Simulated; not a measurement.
# AlPd: what a guessed cell relaxes into, part 2 of 2

Where does this trial cell of AlPd go when cell and atoms are let free?

DFT PBE, scalar-relativistic, plane waves, PAW. Earlier steps stand in the parts before.

### 5 Final relaxation

The end of the coarse run is made exact in the group found at a tolerance of 0.06 Å and reduced to its primitive cell.

input.yaml reads:

```yaml
crystal:
  lattice:
    - [0.0, 3.1177946075, 3.1177946075]
    - [3.1177946075, 0.0, 3.1177946075]
    - [3.1177946075, 3.1177946075, 0.0]
  atoms:
    - { symbol: Al, position: [0.25, 0.25, 0.25] }
    - { symbol: Al, position: [0.0, 0.0, 0.0] }
    - { symbol: Pd, position: [0.5, 0.5, 0.5] }
    - { symbol: Pd, position: [0.75, 0.75, 0.75] }
basis:
  ecutwfc: 420
kpoints:
  mp_grid: { grid: [14, 14, 14] }
hamiltonian:
  xc: pbe
scf:
  occupations: { method: gaussian, width: 0.1 }
output:
  forces: true
  stress: true
  eigenvalues: true
relax:
  adjacent_minimum: "off"
  f_tol: 0.01
  max_steps: 80
  cell: { stress_tol: 0.05 }
```

Run with:

```console
$ dft run input.yaml --threads 1 --pin off --max-ram 2560MiB --backend cpu --events-out ev --progress --plain --runs-dir out
```

The program printed:

```text
Warning: RAYON_NUM_THREADS=1 ignored (pool sized by the plan → 1); use --threads N
Engine: dft, x86_64-unknown-linux-gnu
Pseudopotentials: kind: paw
Pseudopotential: Al, paw, valence charge 3, recommended cutoff 420 eV (normal), Al.paw
Pseudopotential: Pd, paw, valence charge 18, recommended cutoff 420 eV (normal), Pd.paw
Functional definition: PBE
  parameter kappa = 0.804
  parameter beta = 0.06672455060314922
  exchange = pbe_x(kappa = kappa, mu = beta*pi^2/3)
  correlation = pbe_c(beta = beta)
Crystal: 4 atoms, lattice volume = 60.614 Å³
Basis set: ecut = 420 eV, 1243 PW (Γ), exchange–correlation on 60×60×60 points (8 copies of the dense FFT grid, shifted against one another)
Bands: 26, of which v1, the nominal top of the filled ones, is band 21 counted from 1 (20 counted from 0)
Symmetry: 48 space group operations
Space group: Fd-3m (ITA 227), of the structure as read, at distance tolerance 3.9e-5 Å
k-points: 104 of 2744
Non-local potential: Al, projectors of the file, l = 0: 2, l = 1: 2, l = 2: 1
Non-local potential: Pd, projectors of the file, l = 0: 2, l = 1: 2, l = 2: 2, l = 3: 1
PAW form: soft (Blöchl's): semilocal exchange-correlation on the pseudo side does not see the compensation charge
PAW one-centre angular grid: Al, 110 points (default); XC on 64 Gauss nodes
PAW one-centre angular grid: Pd, 590 points (default); XC on 64 Gauss nodes
Initial density: superposition of atomic densities (neutral atoms: chi_scale 0, normalization atom), corrected by the library's trained network
Initial wavefunctions: pseudopotential atomic-orbital guess
Functional: x = pbe(κ = 0.804, μ = 0.2195149727645171), c = pbe(β = 0.06672455060314922)
SCF iter   1: F=—  HF=-15022.777620 eV  |F-HF|=—  |Δ(HF+E_count)|=         —  Δρ=4.17e-3  dr2=1.69e-2  ethr=1.77e-3  ⟨swp⟩=5.5  Hψ=11620  notcnv=0
preconditioner: auto → Kerker (q_TF=auto, 2.566 Å⁻¹)  [metal: Δε(μ)=0.031 eV  Ē_g=7.066 eV  σ=0.100 eV  W_gap=0.17  n_scr=14 (ndim 8)  ℏωp=24.3 eV  f_vac=0.000  D(μ)=1.61/eV (n_scr^D=14)]
SCF iter   2: F=—  HF=-15022.775746 eV  |F-HF|=—  |Δ(HF+E_count)|=   1.87e-3  Δρ=1.78e-3  dr2=3.68e-3  ethr=4.02e-5  ⟨swp⟩=1.0  Hψ=3537  notcnv=0  defer=1
SCF iter   3: F=—  HF=-15022.775159 eV  |F-HF|=—  |Δ(HF+E_count)|=   5.87e-4  Δρ=5.36e-4  dr2=4.01e-4  ethr=8.76e-6  ⟨swp⟩=1.2  Hψ=2721  notcnv=0  defer=1
SCF iter   4: F=—  HF=-15022.775055 eV  |F-HF|=—  |Δ(HF+E_count)|=   1.04e-4  Δρ=1.30e-4  dr2=9.74e-6  ethr=9.56e-7  ⟨swp⟩=2.1  Hψ=3831  notcnv=0  defer=1
SCF iter   5: F=—  HF=-15022.775058 eV  |F-HF|=—  |Δ(HF+E_count)|=   3.16e-6  Δρ=2.23e-5  dr2=2.69e-7  ethr=2.32e-8  ⟨swp⟩=2.0  Hψ=3921  notcnv=0  defer=1
SCF iter   6: F=-15022.775058 eV  HF=-15022.775058 eV  |F-HF|=5.74e-9  |Δ(HF+E_count)|=   6.01e-8  Δρ=3.72e-6  dr2=1.02e-8  ethr=2.38e-10  ⟨swp⟩=5.9  Hψ=10433  notcnv=0
SCF 1 converged in 6 iterations: F = -15022.775058 eV  dr2 = 1.02e-8
relax step   1: F+E_penalty+E_count = -15022.77505838 eV  Δ(F+E_penalty+E_count) = +0.000e0 eV  max|allowed force component| = 1.868e-17 eV/Å  Δτ_max = 0.0000 Å  P = -0.297 GPa  Ω = 60.614 Å³  (6 SCF iters, dr2 threshold 1.00e-7 eV, accepted)
Crystal: 4 atoms, lattice volume = 60.423 Å³
Initial density: handed on by an earlier stage of this run
Initial wavefunctions: those handed on with the density
iter 1 solved again at ethr=8.34e-7 eV; its pass at ethr=3.10e-3 eV (dr2=3.50e-4 eV) is discarded
SCF iter   1: F=—  HF=-15022.775304 eV  |F-HF|=—  |Δ(HF+E_count)|=         —  Δρ=5.92e-4  dr2=3.93e-4  ethr=8.34e-7  ⟨swp⟩=3.0  Hψ=12775  notcnv=0
preconditioner: auto → Kerker (q_TF=auto, 2.568 Å⁻¹)  [metal: Δε(μ)=0.036 eV  Ē_g=7.038 eV  σ=0.100 eV  W_gap=0.20  n_scr=14 (ndim 8)  ℏωp=24.4 eV  f_vac=0.000  D(μ)=1.61/eV (n_scr^D=14)]
SCF iter   2: F=—  HF=-15022.775245 eV  |F-HF|=—  |Δ(HF+E_count)|=   5.91e-5  Δρ=2.77e-4  dr2=9.66e-5  ethr=8.34e-7  ⟨swp⟩=1.0  Hψ=2704  notcnv=0
SCF iter   3: F=—  HF=-15022.775230 eV  |F-HF|=—  |Δ(HF+E_count)|=   1.46e-5  Δρ=7.21e-5  dr2=7.64e-6  ethr=2.30e-7  ⟨swp⟩=1.2  Hψ=2781  notcnv=0
iter 4 did not close the SCF: its close was put off for the readings that it lacked (scf_convergence_deferred on its scf_iter line)
SCF iter   4: F=-15022.775228 eV  HF=-15022.775228 eV  |F-HF|=9.82e-8  |Δ(HF+E_count)|=   1.61e-6  Δρ=1.78e-5  dr2=1.84e-7  ethr=1.82e-8  ⟨swp⟩=2.1  Hψ=3537  notcnv=0
iter 5 did not close the SCF: its close was put off for the readings that it lacked (scf_convergence_deferred on its scf_iter line)
SCF iter   5: F=-15022.775228 eV  HF=-15022.775228 eV  |F-HF|=5.13e-9  |Δ(HF+E_count)|=   5.55e-8  Δρ=3.65e-6  dr2=8.74e-9  ethr=4.39e-10  ⟨swp⟩=2.4  Hψ=4549  notcnv=0
SCF iter   6: F=-15022.775228 eV  HF=-15022.775228 eV  |F-HF|=4.91e-11  |Δ(HF+E_count)|=   2.41e-9  Δρ=6.11e-7  dr2=1.92e-10  ethr=2.08e-11  ⟨swp⟩=1.2  Hψ=7162  notcnv=0
SCF 2 converged in 6 iterations: F = -15022.775228 eV  dr2 = 1.92e-10
relax step   2: F+E_penalty+E_count = -15022.77522822 eV  Δ(F+E_penalty+E_count) = -1.698e-4 eV  max|allowed force component| = 1.104e-16 eV/Å  Δτ_max = 0.0000 Å  P = +0.142 GPa  Ω = 60.423 Å³  energy of the carried Pulay correction = +7.650e-5 eV  (6 SCF iters, dr2 threshold 2.21e-7 eV, accepted)
Crystal: 4 atoms, lattice volume = 60.485 Å³
iter 1 solved again at ethr=8.49e-8 eV; its pass at ethr=3.10e-3 eV (dr2=3.57e-5 eV) is discarded
SCF iter   1: F=—  HF=-15022.775232 eV  |F-HF|=—  |Δ(HF+E_count)|=         —  Δρ=1.90e-4  dr2=4.06e-5  ethr=8.49e-8  ⟨swp⟩=3.0  Hψ=12809  notcnv=0
preconditioner: auto → Kerker (q_TF=auto, 2.567 Å⁻¹)  [metal: Δε(μ)=0.011 eV  Ē_g=7.042 eV  σ=0.100 eV  W_gap=0.06  n_scr=14 (ndim 8)  ℏωp=24.3 eV  f_vac=0.000  D(μ)=1.61/eV (n_scr^D=14)]
SCF iter   2: F=—  HF=-15022.775233 eV  |F-HF|=—  |Δ(HF+E_count)|=   7.26e-7  Δρ=8.91e-5  dr2=1.00e-5  ethr=8.49e-8  ⟨swp⟩=1.0  Hψ=2704  notcnv=0
SCF iter   3: F=—  HF=-15022.775231 eV  |F-HF|=—  |Δ(HF+E_count)|=   2.20e-6  Δρ=2.31e-5  dr2=7.83e-7  ethr=2.38e-8  ⟨swp⟩=1.2  Hψ=2805  notcnv=0
iter 4 did not close the SCF: its close was put off for the readings that it lacked (scf_convergence_deferred on its scf_iter line)
SCF iter   4: F=-15022.775231 eV  HF=-15022.775231 eV  |F-HF|=1.01e-8  |Δ(HF+E_count)|=   1.65e-7  Δρ=5.72e-6  dr2=1.90e-8  ethr=1.86e-9  ⟨swp⟩=2.1  Hψ=3523  notcnv=0
iter 5 did not close the SCF: its close was put off for the readings that it lacked (scf_convergence_deferred on its scf_iter line)
SCF iter   5: F=-15022.775231 eV  HF=-15022.775231 eV  |F-HF|=5.49e-10  |Δ(HF+E_count)|=   5.65e-9  Δρ=1.17e-6  dr2=9.19e-10  ethr=4.52e-11  ⟨swp⟩=2.4  Hψ=4534  notcnv=0
SCF iter   6: F=-15022.775231 eV  HF=-15022.775231 eV  |F-HF|=1.09e-11  |Δ(HF+E_count)|=  2.44e-10  Δρ=2.00e-7  dr2=2.11e-11  ethr=2.19e-12  ⟨swp⟩=1.2  Hψ=7064  notcnv=0
SCF 3 converged in 6 iterations: F = -15022.775231 eV  dr2 = 2.11e-11
relax step   3: F+E_penalty+E_count = -15022.77523052 eV  Δ(F+E_penalty+E_count) = -2.298e-6 eV  max|allowed force component| = 6.534e-17 eV/Å  Δτ_max = 0.0000 Å  P = -0.001 GPa  Ω = 60.485 Å³  energy of the carried Pulay correction = +5.185e-5 eV  (6 SCF iters, dr2 threshold 5.01e-8 eV, accepted)
Initial wavefunctions: pseudopotential atomic-orbital guess (no wavefunctions were taken with the density)
iter 1 solved again at ethr=1.08e-8 eV; its pass at ethr=3.10e-3 eV (dr2=4.53e-6 eV) is discarded
SCF iter   1: F=—  HF=-15022.775158 eV  |F-HF|=—  |Δ(HF+E_count)|=         —  Δρ=4.49e-6  dr2=2.25e-9  ethr=1.08e-8  ⟨swp⟩=3.8  Hψ=17871  notcnv=0
preconditioner: auto → Kerker (q_TF=auto, 2.567 Å⁻¹)  [metal: Δε(μ)=0.011 eV  Ē_g=7.040 eV  σ=0.100 eV  W_gap=0.06  n_scr=14 (ndim 8)  ℏωp=24.3 eV  f_vac=0.000  D(μ)=1.61/eV (n_scr^D=14)]
SCF iter   2: F=—  HF=-15022.775166 eV  |F-HF|=—  |Δ(HF+E_count)|=   7.88e-6  Δρ=2.38e-6  dr2=6.80e-10  ethr=5.36e-12  ⟨swp⟩=2.1  Hψ=4866  notcnv=0
iter 3 did not close the SCF: its close was put off for the readings that it lacked (scf_convergence_deferred on its scf_iter line)
SCF iter   3: F=-15022.775166 eV  HF=-15022.775166 eV  |F-HF|=4.00e-11  |Δ(HF+E_count)|=  6.26e-10  Δρ=5.53e-7  dr2=3.66e-11  ethr=1.62e-12  ⟨swp⟩=2.1  Hψ=4137  notcnv=0
iter 4 did not close the SCF: its close was put off for the readings that it lacked (scf_convergence_deferred on its scf_iter line)
SCF iter   4: F=-15022.775166 eV  HF=-15022.775166 eV  |F-HF|=3.64e-12  |Δ(HF+E_count)|=  4.73e-11  Δρ=4.85e-8  dr2=9.11e-13  ethr=1.00e-12  ⟨swp⟩=1.0  Hψ=2704  notcnv=0
iter 5 did not close the SCF: its close was put off for the readings that it lacked (scf_convergence_deferred on its scf_iter line)
SCF iter   5: F=-15022.775166 eV  HF=-15022.775166 eV  |F-HF|=3.64e-12  |Δ(HF+E_count)|=  3.64e-12  Δρ=8.01e-9  dr2=7.02e-14  ethr=1.00e-12  ⟨swp⟩=1.0  Hψ=2704  notcnv=0
iter 6 did not close the SCF: its close was put off for the readings that it lacked (scf_convergence_deferred on its scf_iter line)
SCF iter   6: F=-15022.775166 eV  HF=-15022.775166 eV  |F-HF|=7.28e-12  |Δ(HF+E_count)|=  7.28e-12  Δρ=1.63e-9  dr2=2.22e-15  ethr=1.00e-12  ⟨swp⟩=1.0  Hψ=2704  notcnv=0
SCF iter   7: F=-15022.775166 eV  HF=-15022.775166 eV  |F-HF|=5.46e-12  |Δ(HF+E_count)|=    0.00e0  Δρ=4.01e-10  dr2=8.32e-17  ethr=1.00e-12  ⟨swp⟩=1.0  Hψ=5824  notcnv=0
SCF 4 converged in 7 iterations: F = -15022.775166 eV  dr2 = 8.32e-17
relax step   4: F+E_penalty+E_count = -15022.77516577 eV  Δ(F+E_penalty+E_count) = +6.475e-5 eV  max|allowed force component| = 1.000e-16 eV/Å  Δτ_max = 0.0000 Å  P = -0.001 GPa  Ω = 60.485 Å³  stress off target by 5.12e-4 GPa  SCF on the basis re-selected at this cell (its energy is not comparable with the rows above)  (7 SCF iters)
basis re-selected at this cell: Δ(F+E_penalty+E_count) = +6.475e-5 eV, ΔP = +0.000 GPa vs the last step (what re-selecting the basis moved, of the pressure what is left beyond the Pulay correction that the steps carried, after the strain that the cell walked since its last selection, with what the two solves' SCF thresholds leave and, on support functions, any second-order correction that the steps lacked; it is no measure of the basis error at this ecutwfc). This SCF's stress stands 5.12e-4 GPa from its target on what of the cell is left free (relax.cell.stress_tol is 5.00e-2 GPa) and its largest allowed force component is 1.00e-16 eV/Å (relax.f_tol is 1.00e-2 eV/Å): within both
SCF converged after 7 iterations
Free energy (F): -15022.775166 eV
Harris-Foulkes:  -15022.775166 eV  (|F-HF|=5.46e-12)
Internal energy: -15022.767122 eV  (E = F + TS)
E sigma→0 (E₀):  -15022.771144 eV
Entropy (-TS):   -0.008044 eV (-2.011 meV/atom)
Fermi energy:    14.478145 eV
--- Per-component energies (eV) ---
  E_band       = -431.753323
  E_kinetic    = 1076.248151
  E_local      = -5350.879156  (includes V_loc(G=0)·N_el)
  E_nonlocal   = 453.321676
  E_hartree    = 2270.036607
  E_xc         = -418.524542
  E_vxc        = -483.552455  (∫ρ·V_xc dr)
  E_paw        = -8435.531728  (= ΣΔE_a)
  E_vpaw       = -666.965179  (= ΣTr[D̂ρ^β])
  E_aug_tail   = 0.000427  (compensation charges beyond the density's cutoff)
  E_ewald      = -4617.438557
  E_smearing   = -0.008044  (= −TS)
  E_closure    = -0.000000  (closes the sum)
  Σ components = -15022.775166   (vs F -15022.775166, Δ=0.00e0)
--- Forces (eV/Å), atoms counted from 1 ---
  atom   1  Al    -0.00000000    -0.00000000    -0.00000000
  atom   2  Al     0.00000000     0.00000000     0.00000000
  atom   3  Pd     0.00000000     0.00000000     0.00000000
  atom   4  Pd    -0.00000000    -0.00000000    -0.00000000
  max |Σ_I F_I| component: 1.29e-17 eV/Å
--- Stress (GPa, compression-positive) ---
       -0.000512       0.000000       0.000000
        0.000000      -0.000512       0.000000
        0.000000       0.000000      -0.000512
  P = ⅓ Tr σ = -0.0005 GPa (-0.005 kbar)
--- Band table (eV; the first three rows and the last of 104) ---
  k-point 0: bands = ["-70.2237", "-70.1759", "-36.0172", "-36.0172", "-36.0172", "-35.8740", "-35.8740", "-35.8740", "4.3400", "10.0169", "10.0169", "10.0537", "10.0537", "10.0537", "10.9518", "10.9518", "10.9518", "12.8757", "12.8757", "16.3056", "16.3056", "16.3056", "17.1047", "18.6708", "18.6708", "18.6708"]
  k-point 1: bands = ["-70.2232", "-70.1764", "-36.0179", "-36.0179", "-36.0168", "-35.8745", "-35.8733", "-35.8733", "4.4023", "9.8658", "9.8658", "10.0435", "10.2285", "10.2285", "10.8447", "10.9463", "10.9463", "12.8701", "12.8701", "15.8954", "16.3136", "16.3136", "17.4895", "18.1189", "18.6244", "18.6244"]
  k-point 2: bands = ["-70.2219", "-70.1777", "-36.0199", "-36.0199", "-36.0157", "-35.8758", "-35.8713", "-35.8713", "4.5871", "9.7330", "9.7330", "10.0039", "10.4080", "10.4080", "10.5515", "10.9560", "10.9560", "12.8515", "12.8515", "15.3154", "16.3349", "16.3349", "17.0341", "18.4329", "18.4329", "18.5129"]
  k-point 103: bands = ["-70.1998", "-70.1998", "-36.0441", "-36.0441", "-35.9462", "-35.9462", "-35.8476", "-35.8476", "7.5586", "7.5586", "9.7669", "9.7669", "10.4478", "10.4478", "10.8201", "10.8201", "12.3600", "12.3600", "12.5530", "12.5530", "12.7132", "12.7132", "18.2647", "18.2647", "19.4562", "19.4562"]
--- Relaxed structure (3 steps of the walk, 3 accepted, 1 SCFs on fresh bases) ---
  F+E_penalty+E_count = -15022.77516577 eV   max|allowed force component| = 1.000e-16 eV/Å   (the final SCF, on the basis selected at the relaxed cell)
  cell:  # Å, volume = 60.4848 Å³
    - [-1.3375351586350924e-34, 3.115578979521882, 3.115578979521882]
    - [3.115578979521882, -2.229225264391821e-34, 3.115578979521882]
    - [3.115578979521882, 3.115578979521882, -1.6559959106910665e-34]
  atoms:
    - { symbol: Al, position: [0.25, 0.25, 0.25] }
    - { symbol: Al, position: [2.3389781577654014e-34, 1.3802223241834349e-34, -2.8087041701914655e-34] }
    - { symbol: Pd, position: [0.5, 0.5, 0.5] }
    - { symbol: Pd, position: [0.7500000000000001, 0.7500000000000001, 0.7500000000000001] }
```

Run time: 18 s. Hardware: 1 thread of Intel Xeon 6975P-C (Granite Rapids), shared host; peak memory 0.47 GiB.

Step by step:

```
step  energy from step 1 (eV/cell)  largest force component (eV/Å)  pressure (GPa)  volume (Å³)
   1                        0.0000                          0.0000           -0.30        60.61
   2                       -0.0002                          0.0000            0.14        60.42
   3                       -0.0002                          0.0000            0.00        60.48
   4                       -0.0001                          0.0000            0.00        60.48
```

Step 1 is the start. Step 4 repeats the geometry before it on a plane-wave basis chosen anew for that cell, so its energy need not be comparable with the rows above.

Lengths and angles in the start's conventional setting:

|  | before | after | change |
| --- | --- | --- | --- |
| a (Å) | 6.236 | 6.231 | -0.1 % |
| b (Å) | 6.236 | 6.231 | -0.1 % |
| c (Å) | 6.236 | 6.231 | -0.1 % |
| volume (Å³/atom) | 15.15 | 15.12 | -0.2 % |
| shortest distance (Å) | 2.700 | 2.698 | -0.1 % |
| space group (0.01 Å) | Fd-3m | Fd-3m | same |

Forces and stress were held to the start's 48 operations: a distortion of lower symmetry was not tested.

### 6 Outcome

What follows sums up all 2 parts. Changes of volume or cell count from the first structure of part 1.

| quantity | value |
| --- | --- |
| symmetry at the end (tolerance 0.05 Å) | space group Fd-3m (No. 227) |
| conventional cell | a = 6.231 Å, b = 6.231 Å, c = 6.231 Å, α = 90.00°, β = 90.00°, γ = 90.00° |
| volume | 15.12 Å³/atom |
| energy over the elements | -0.52 eV/atom |
| gap on the mesh | none (metal) |

**Reading.** The space group Fd-3m (No. 227) is kept, and the volume per atom shrinks by 3.6 % from the first guess. A negative formation energy is needed for stability but isn't enough; other structures and compounds were not set against it here. No finished test with a distortion of lower symmetry is shown, so the end may be a saddle point. Other magnetic orders were not searched.
